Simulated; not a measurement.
# Alloy of GaAs and InP (12 of 32 As sites, 12 of 32 Ga sites exchanged), 64 atoms, part 3 of 3

PAW. The steps go on from the part before.

## Step 4: r²SCAN single point

File in.yaml:

```yaml
crystal:
  lattice:
    - [11.472903, 0.000000, 0.000000]
    - [0.000000, 11.472903, 0.000000]
    - [0.000000, 0.000000, 11.472903]
  atoms:
    - { symbol: Ga, position: [0.992326, 0.999843, 0.007455] }
    - { symbol: Ga, position: [0.006552, 0.002454, 0.494974] }
    - { symbol: Ga, position: [0.997759, 0.498695, 0.008340] }
    - { symbol: Ga, position: [0.999504, 0.505949, 0.488732] }
    - { symbol: Ga, position: [0.499450, 0.999746, 0.003046] }
    - { symbol: Ga, position: [0.502155, 0.999824, 0.493253] }
    - { symbol: Ga, position: [0.503770, 0.499783, 0.004584] }
    - { symbol: Ga, position: [0.492461, 0.494891, 0.493421] }
    - { symbol: Ga, position: [0.252209, 0.248955, 0.003030] }
    - { symbol: Ga, position: [0.750105, 0.246027, 0.003138] }
    - { symbol: Ga, position: [0.748031, 0.752960, 0.011040] }
    - { symbol: Ga, position: [0.251375, 0.999620, 0.243390] }
    - { symbol: Ga, position: [0.247768, 0.006779, 0.747641] }
    - { symbol: Ga, position: [0.250321, 0.499140, 0.250796] }
    - { symbol: Ga, position: [0.751672, 0.995347, 0.247001] }
    - { symbol: Ga, position: [0.750584, 0.504855, 0.244748] }
    - { symbol: Ga, position: [0.000361, 0.249240, 0.246232] }
    - { symbol: Ga, position: [0.991551, 0.750210, 0.246446] }
    - { symbol: Ga, position: [0.501060, 0.249551, 0.244860] }
    - { symbol: Ga, position: [0.494627, 0.251556, 0.749836] }
    - { symbol: As, position: [0.125233, 0.124730, 0.124058] }
    - { symbol: As, position: [0.120231, 0.622468, 0.132398] }
    - { symbol: As, position: [0.626804, 0.122815, 0.125636] }
    - { symbol: As, position: [0.612939, 0.124552, 0.626491] }
    - { symbol: As, position: [0.615327, 0.619974, 0.614326] }
    - { symbol: As, position: [0.375095, 0.375485, 0.125674] }
    - { symbol: As, position: [0.374913, 0.885756, 0.624491] }
    - { symbol: As, position: [0.871620, 0.372661, 0.126221] }
    - { symbol: As, position: [0.884886, 0.380897, 0.617971] }
    - { symbol: As, position: [0.879807, 0.883481, 0.618591] }
    - { symbol: As, position: [0.379918, 0.119949, 0.365717] }
    - { symbol: As, position: [0.373884, 0.125546, 0.874989] }
    - { symbol: As, position: [0.881019, 0.118871, 0.366379] }
    - { symbol: As, position: [0.874301, 0.628784, 0.890758] }
    - { symbol: As, position: [0.120433, 0.377689, 0.368771] }
    - { symbol: As, position: [0.126373, 0.376148, 0.888608] }
    - { symbol: As, position: [0.120438, 0.877373, 0.363066] }
    - { symbol: As, position: [0.124882, 0.889419, 0.877146] }
    - { symbol: As, position: [0.618995, 0.382469, 0.363538] }
    - { symbol: As, position: [0.619097, 0.365084, 0.881828] }
    - { symbol: P, position: [0.124620, 0.114268, 0.623099] }
    - { symbol: P, position: [0.119883, 0.615151, 0.616274] }
    - { symbol: P, position: [0.630649, 0.621281, 0.120802] }
    - { symbol: P, position: [0.386080, 0.374567, 0.624247] }
    - { symbol: P, position: [0.378075, 0.886331, 0.126658] }
    - { symbol: P, position: [0.871783, 0.873120, 0.126961] }
    - { symbol: P, position: [0.373760, 0.612504, 0.371456] }
    - { symbol: P, position: [0.383243, 0.619330, 0.885170] }
    - { symbol: P, position: [0.874522, 0.125359, 0.892049] }
    - { symbol: P, position: [0.877682, 0.621242, 0.363131] }
    - { symbol: P, position: [0.626291, 0.886535, 0.371269] }
    - { symbol: P, position: [0.625764, 0.874236, 0.895747] }
    - { symbol: In, position: [0.251871, 0.248453, 0.502778] }
    - { symbol: In, position: [0.254473, 0.753121, 0.003966] }
    - { symbol: In, position: [0.249266, 0.745548, 0.495998] }
    - { symbol: In, position: [0.748234, 0.250834, 0.495050] }
    - { symbol: In, position: [0.751326, 0.750657, 0.489682] }
    - { symbol: In, position: [0.255415, 0.500248, 0.749654] }
    - { symbol: In, position: [0.747800, 0.001190, 0.762203] }
    - { symbol: In, position: [0.748348, 0.499605, 0.752912] }
    - { symbol: In, position: [0.002608, 0.242705, 0.754643] }
    - { symbol: In, position: [0.004478, 0.748073, 0.748538] }
    - { symbol: In, position: [0.501930, 0.749258, 0.249822] }
    - { symbol: In, position: [0.502626, 0.753605, 0.758751] }
kpoints:
  mp_grid: { grid: [1, 1, 1] }
hamiltonian:
  xc: r2scan
scf:
  occupations: { method: fermi_dirac, width: 0.01 }
output:
  forces: true
  eigenvalues: true
  populations: true
  eigenstates: { kpoints: [[0, 0, 0]], e_range: [-6.0, 6.0], localisation: true }
  write_density: true
  write_potential: true
  elf: true
  volumetric_format: npy
```

The run is started by

```sh
$ dft run in.yaml --threads 4 --pin off --max-ram 42750MiB --runs-dir r --events-out ev --progress --plain --backend cuda --devices 0, --max-vram 37GiB
```

The program printed:

```text
Pseudopotentials: kind: paw
Functional definition: r2SCAN
  parameter k0 = 0.174
  parameter k1 = 0.065
  parameter a1 = 4.9479
  exchange = r2scan_x(k0 = k0, k1 = k1, a1 = a1)
  correlation = r2scan_c
Crystal: 64 atoms, lattice volume = 1510.150 Å³
Basis set: ecut = 500 eV, 38401 PW (Γ), exchange–correlation on 360×360×360 points (64 copies of the dense FFT grid, shifted against one another)
Bands: 466, of which v1, the nominal top of the filled ones, is band 388 counted from 1 (387 counted from 0)
Symmetry: 1 space group operations
Space group: P1 (ITA 1), of the structure as read, at distance tolerance 1.1e-4 Å
k-points: 1
Non-local potential: Ga, projectors of the file, l = 0: 2, l = 1: 2, l = 2: 3, l = 3: 1
Non-local potential: As, projectors of the file, l = 0: 2, l = 1: 2, l = 2: 3, l = 3: 1
Non-local potential: P, projectors of the file, l = 0: 2, l = 1: 2, l = 2: 2
Non-local potential: In, projectors of the file, l = 0: 2, l = 1: 2, l = 2: 2, l = 3: 2
PAW form: soft (Blöchl's): semilocal exchange-correlation on the pseudo side does not see the compensation charge
PAW frozen core: Ga, regenerated for the run's functional (the file was generated under x = pbe(κ = 0.804, μ = 0.2195149727645171), c = pbe(β = 0.06672455060314922))
PAW frozen core: As, regenerated for the run's functional (the file was generated under x = pbe(κ = 0.804, μ = 0.2195149727645171), c = pbe(β = 0.06672455060314922))
PAW frozen core: P, regenerated for the run's functional (the file was generated under x = pbe(κ = 0.804, μ = 0.2195149727645171), c = pbe(β = 0.06672455060314922))
PAW frozen core: In, regenerated for the run's functional (the file was generated under x = pbe(κ = 0.804, μ = 0.2195149727645171), c = pbe(β = 0.06672455060314922))
PAW one-centre angular grid: Ga, 590 points (default); XC on 160 Gauss nodes
PAW one-centre angular grid: As, 590 points (default); XC on 160 Gauss nodes
PAW one-centre angular grid: P, 302 points (default); XC on 160 Gauss nodes
PAW one-centre angular grid: In, 590 points (default); XC on 289 of its mesh's 2783 points in the sphere
Initial density: superposition of atomic densities (neutral atoms: chi_scale 0, normalization atom), corrected by the library's trained network
Initial wavefunctions: pseudopotential atomic-orbital guess
Functional: x = r2scan, c = r2scan; τ floored in thin density (d = 2e-4 eV/Å³)
SCF iter   1: F=—  HF=-249570.533879 eV  |F-HF|=—  |Δ(HF+E_count)|=         —  Δρ=8.61e-3  dr2=5.82e-1  dr2_τ=2.51e-1  ethr=1.77e-3  ⟨swp⟩=7.0  Hψ=1931  notcnv=0  defer=12
preconditioner: auto → Resta (q_TF=auto, 2.442 Å⁻¹)  ε∞=3.4  [insulator: Δε(μ)=0.897 eV  Ē_g=14.810 eV  σ=0.010 eV  W_gap=1.00  n_scr=364 (ndim 8)  ℏωp=22.9 eV  f_vac=0.057  D(μ)=0.00/eV (n_scr^D=0)  ε∞_Penn≈3.4]
SCF iter   2: F=—  HF=-249570.875367 eV  |F-HF|=—  |Δ(HF+E_count)|=   3.41e-1  Δρ=3.16e-3  dr2=9.70e-2  dr2_τ=2.39e-3  ethr=7.50e-5  ⟨swp⟩=3.0  Hψ=940  notcnv=0  defer=70
SCF iter   3: F=—  HF=-249570.877028 eV  |F-HF|=—  |Δ(HF+E_count)|=   1.66e-3  Δρ=2.04e-3  dr2=3.36e-2  dr2_τ=3.98e-4  ethr=1.25e-5  ⟨swp⟩=2.0  Hψ=692  notcnv=0  defer=70
SCF iter   4: F=—  HF=-249570.882283 eV  |F-HF|=—  |Δ(HF+E_count)|=   5.25e-3  Δρ=2.68e-4  dr2=1.01e-3  dr2_τ=3.24e-5  ethr=4.33e-6  ⟨swp⟩=3.0  Hψ=693  notcnv=0  defer=70
SCF iter   5: F=—  HF=-249570.879735 eV  |F-HF|=—  |Δ(HF+E_count)|=   2.55e-3  Δρ=1.16e-4  dr2=1.64e-4  dr2_τ=4.92e-6  ethr=1.30e-7  ⟨swp⟩=3.0  Hψ=787  notcnv=0  defer=70
SCF iter   6: F=—  HF=-249570.879831 eV  |F-HF|=—  |Δ(HF+E_count)|=   9.58e-5  Δρ=4.43e-5  dr2=3.40e-5  dr2_τ=7.66e-7  ethr=2.12e-8  ⟨swp⟩=2.0  Hψ=784  notcnv=0  defer=70
SCF iter   7: F=—  HF=-249570.883687 eV  |F-HF|=—  |Δ(HF+E_count)|=   3.86e-3  Δρ=9.28e-6  dr2=2.80e-6  dr2_τ=3.30e-8  ethr=4.38e-9  ⟨swp⟩=2.0  Hψ=584  notcnv=0  defer=70
SCF iter   8: F=—  HF=-249570.883688 eV  |F-HF|=—  |Δ(HF+E_count)|=   8.07e-7  Δρ=3.85e-6  dr2=6.31e-7  dr2_τ=7.43e-9  ethr=3.60e-10  ⟨swp⟩=3.0  Hψ=845  notcnv=0  defer=70
SCF iter   9: F=-249570.883688 eV  HF=-249570.883688 eV  |F-HF|=6.11e-9  |Δ(HF+E_count)|=   3.24e-8  Δρ=1.64e-6  dr2=5.00e-8  dr2_τ=1.00e-9  ethr=1.29e-11  ⟨swp⟩=16.0  Hψ=4395  notcnv=0
SCF 1 converged in 9 iterations: F = -249570.883688 eV  dr2 = 5.00e-8
NSCF: frozen V_eff on 1 k-points
SCF converged after 9 iterations
Free energy (F): -249570.883688 eV
Harris-Foulkes:  -249570.883688 eV  (|F-HF|=6.11e-9)
Internal energy: -249570.883688 eV  (E = F + TS)
E sigma→0 (E₀):  -249570.883688 eV
Fermi energy:    8.013189 eV
--- Per-component energies (eV) ---
  E_band       = -7414.722662
  E_kinetic    = 8143.810690
  E_local      = -101936.295919  (includes V_loc(G=0)·N_el)
  E_nonlocal   = -28.061992
  E_hartree    = 49539.939156
  E_xc         = -5838.909774
  E_vxc        = -4930.299802  (∫ρ·V_xc dr)
  E_paw        = -134195.926644  (= ΣΔE_a)
  E_vpaw       = -8015.537429  (= ΣTr[D̂ρ^β])
  E_aug_tail   = -0.000820  (compensation charges beyond the density's cutoff)
  E_vtau       = 271.805429  (kinetic-family band-sum trace: ∫τ·v_τ [+ j·A + Jᵃ·Aᵃ] dr)
  E_ewald      = -65223.725277
  E_core_change = -31.713108  (= ΣΔE_core)
  E_smearing   = -0.000000  (= −TS)
  E_closure    = -0.000000  (closes the sum)
  Σ components = -249570.883688   (vs F -249570.883688, Δ=0.00e0)
--- Forces (eV/Å), atoms counted from 1 ---
  atom   1  Ga     0.06714503     0.04452971    -0.01209056
  atom   2  Ga    -0.04517155    -0.05928845    -0.03273980
  atom   3  Ga    -0.00201414     0.00584946     0.01815115
  atom   4  Ga    -0.01353849    -0.08290024     0.00768256
  atom   5  Ga     0.03261761     0.03132799     0.03548302
  atom   6  Ga    -0.04409634     0.03735992     0.02445282
  atom   7  Ga    -0.00888119    -0.04686927    -0.03339044
  atom   8  Ga     0.03990204     0.01692489    -0.02104288
  atom   9  Ga    -0.01450915     0.00696566     0.01119831
  atom  10  Ga    -0.02302283     0.01401993     0.01788357
  atom  11  Ga     0.00532816    -0.04239248    -0.03040444
  atom  12  Ga    -0.00738463     0.01430422     0.01324608
  atom  13  Ga     0.00188401    -0.01891629     0.00324854
  atom  14  Ga    -0.03698454    -0.05373449    -0.01623203
  atom  15  Ga     0.01740321     0.04856863     0.00758509
  atom  16  Ga    -0.01674874    -0.06454325    -0.01863707
  atom  17  Ga    -0.01360178     0.00075894    -0.00501864
  atom  18  Ga     0.04664003    -0.00507666     0.00042677
  atom  19  Ga    -0.01599817     0.01419901    -0.00602719
  atom  20  Ga     0.02186967    -0.04453151     0.01846155
  atom  21  As    -0.03837345    -0.01291709     0.01028234
  atom  22  As    -0.02702795    -0.03502593     0.03890337
  atom  23  As    -0.02605276    -0.01967415    -0.02092010
  atom  24  As    -0.02273656     0.02424842     0.02412381
  atom  25  As     0.00086357     0.03646671     0.00876605
  atom  26  As     0.02240213     0.00487161     0.00083976
  atom  27  As    -0.00340270     0.02413666    -0.00026009
  atom  28  As     0.02345896     0.03455013     0.00686125
  atom  29  As     0.03927385     0.05414117    -0.03846750
  atom  30  As     0.05679605     0.03533800    -0.03402903
  atom  31  As     0.06001195    -0.02404902    -0.00024979
  atom  32  As    -0.01019022     0.03778999    -0.01862302
  atom  33  As     0.06151578    -0.03850342    -0.01478415
  atom  34  As    -0.02736793    -0.01958288     0.05656232
  atom  35  As    -0.01172762     0.07820516    -0.02205396
  atom  36  As     0.00418888    -0.00939246     0.03662607
  atom  37  As    -0.03586648     0.07350184     0.01397640
  atom  38  As     0.01132393     0.02893764    -0.02720192
  atom  39  As    -0.01541767     0.04859467    -0.00240696
  atom  40  As    -0.01576059     0.02736677     0.06207343
  atom  41  P      0.04468048    -0.05096961     0.03264620
  atom  42  P      0.01382369     0.02288420     0.00823774
  atom  43  P      0.06263304    -0.02504973    -0.02389437
  atom  44  P      0.04876014    -0.00821823     0.01339501
  atom  45  P     -0.00600435     0.07022796    -0.01377526
  atom  46  P     -0.00429726     0.02177485     0.03090110
  atom  47  P      0.04312587    -0.05492862     0.03848808
  atom  48  P      0.07323043    -0.02695169     0.03665607
  atom  49  P     -0.01992605    -0.02858604     0.06240216
  atom  50  P      0.05891038    -0.01644316    -0.01091053
  atom  51  P     -0.02385546     0.05350580    -0.00112256
  atom  52  P     -0.00203922    -0.01541084     0.05668115
  atom  53  In    -0.02080078    -0.02976627    -0.07748474
  atom  54  In    -0.06044925    -0.00975929    -0.01551955
  atom  55  In    -0.02753433     0.03585811    -0.02456133
  atom  56  In    -0.00573760    -0.01239038    -0.04107945
  atom  57  In    -0.01458273    -0.01646299     0.01873266
  atom  58  In    -0.03519074    -0.03749347     0.00407397
  atom  59  In    -0.01994472    -0.01312352    -0.05684259
  atom  60  In    -0.02418997    -0.02235742    -0.00768376
  atom  61  In    -0.02362722     0.02990956    -0.00915967
  atom  62  In    -0.03456579     0.02585327    -0.00628333
  atom  63  In    -0.02597952    -0.01375879    -0.01880964
  atom  64  In    -0.03319973    -0.04389543    -0.05734896
  max |Σ_I F_I| component: 1.13e-5 eV/Å
--- Band table (eV) ---
  k-point 0: bands = [... 376 lower levels ..., "6.4322", "6.4533", "6.4947", "6.5538", "6.5666", "6.5904", "6.6344", "6.6415", "6.7825", "7.5113", "7.5276", "7.5418", "8.4820", "8.7709", "8.9793", "9.0345", "9.1280", "9.2378", "9.3123", "9.3429", "9.4822", "9.5972", "9.6668", "9.8847", ... 66 higher levels ...]
--- Löwdin populations: 64 sites ---
  site symbol       q [e]
     0     Ga     12.8692
     1     Ga     12.8724
     2     Ga     12.8680
     3     Ga     12.8722
     4     Ga     12.8782
     5     Ga     12.8718
     6     Ga     12.8743
     7     Ga     12.8793
     8     Ga     12.8841
     9     Ga     12.8930
    10     Ga     12.8956
    11     Ga     12.8846
    12     Ga     12.8833
    13     Ga     12.8853
    14     Ga     12.8844
    15     Ga     12.8854
    16     Ga     12.8817
    17     Ga     12.8879
    18     Ga     12.8820
    19     Ga     12.8868
    20     As     15.0758
    21     As     15.1447
    22     As     15.0772
    23     As     15.2089
    24     As     15.2840
    25     As     15.0779
    26     As     15.2141
    27     As     15.0762
    28     As     15.2810
    29     As     15.2817
    30     As     15.1423
    31     As     15.0831
    32     As     15.1435
    33     As     15.2155
    34     As     15.1407
    35     As     15.2116
    36     As     15.1488
    37     As     15.2167
    38     As     15.1457
    39     As     15.1485
    40      P      5.1733
    41      P      5.2454
    42      P      5.1120
    43      P      5.1756
    44      P      5.1743
    45      P      5.0470
    46      P      5.1751
    47      P      5.2463
    48      P      5.1725
    49      P      5.1124
    50      P      5.1786
    51      P      5.1796
    52     In     12.6388
    53     In     12.6457
    54     In     12.6466
    55     In     12.6388
    56     In     12.6440
    57     In     12.6310
    58     In     12.6302
    59     In     12.6346
    60     In     12.6291
    61     In     12.6421
    62     In     12.6306
    63     In     12.6414
  spilling = 0.001827 (of n_electrons = 776.000000)
```

Wall time 9.8 s (1 × NVIDIA H100 80GB HBM3 with 4 threads of AMD EPYC 7R13, shared host); peak host memory 3.6 GiB.

Spacing of the frontier levels at the Γ point alone: 0.94 eV (7.542 to 8.482 eV).

The states next to the gap (eigenstates.tsv), from the top filled level:

```csv
level (eV),spin,filling,atoms sharing it,main element,its share,largest atom
-0.03,both,2.00,47.5,As,0.51,–
-0.01,both,2.00,46.9,As,0.54,–
0.00,both,2.00,47.1,As,0.53,–
0.94,both,0.00,60.2,Ga,0.39,–
1.23,both,0.00,48.6,Ga,0.44,–
1.44,both,0.00,46.2,Ga,0.37,–
1.49,both,0.00,46.0,Ga,0.34,–
```

The largest force by r²SCAN is only 0.09 eV/Å (on P48), so the positions lie close to this level's own in this cell.

## Step 5: What came out

The summary covers parts 1 to 3. Changes of volume or cell count from the first structure of part 1.

| level | time | k points | top filled to lowest empty (eV) |
| --- | --- | --- | --- |
| PBEsol, relaxation | 14 s (GPU) | (¼, ¼, ¼) | 1.31 |
| HSE06 | 54 s (GPU) | Γ | 1.37 |
| r²SCAN | 9.8 s (GPU) | Γ | 0.94 |

```
     quantity                                                                         value
   relaxation                                              6 recorded steps, 3.59 eV gained
largest shift                                                                  0.24 Å (P52)
 relaxed cell  a = 11.473 Å, b = 11.473 Å, c = 11.473 Å, α = 90.00°, β = 90.00°, γ = 90.00°
   mean bonds                            As–Ga 2.461, As–In 2.601, Ga–P 2.383, In–P 2.533 Å
```

**In words.** The relaxation lowers the energy by 3.59 eV; the largest shift is 0.24 Å (P52), while the volume changes by -0.3 %. The mean lengths of the listed bonds run from Ga–P 2.38 Å to As–In 2.60 Å. At the same k points, r²SCAN gives a spacing 0.43 eV smaller than the 1.37 eV of HSE06. The relaxation ran on other k points, so part of any difference from the later rows can come from the mesh. The HSE06 single point took about 5.5 times as long as the r²SCAN one on the same kind of device. No spin–orbit coupling is included; with elements this heavy it would shift the edges. With one k point the spacing samples only the states that fold onto it, so it can exceed the gap over the zone.
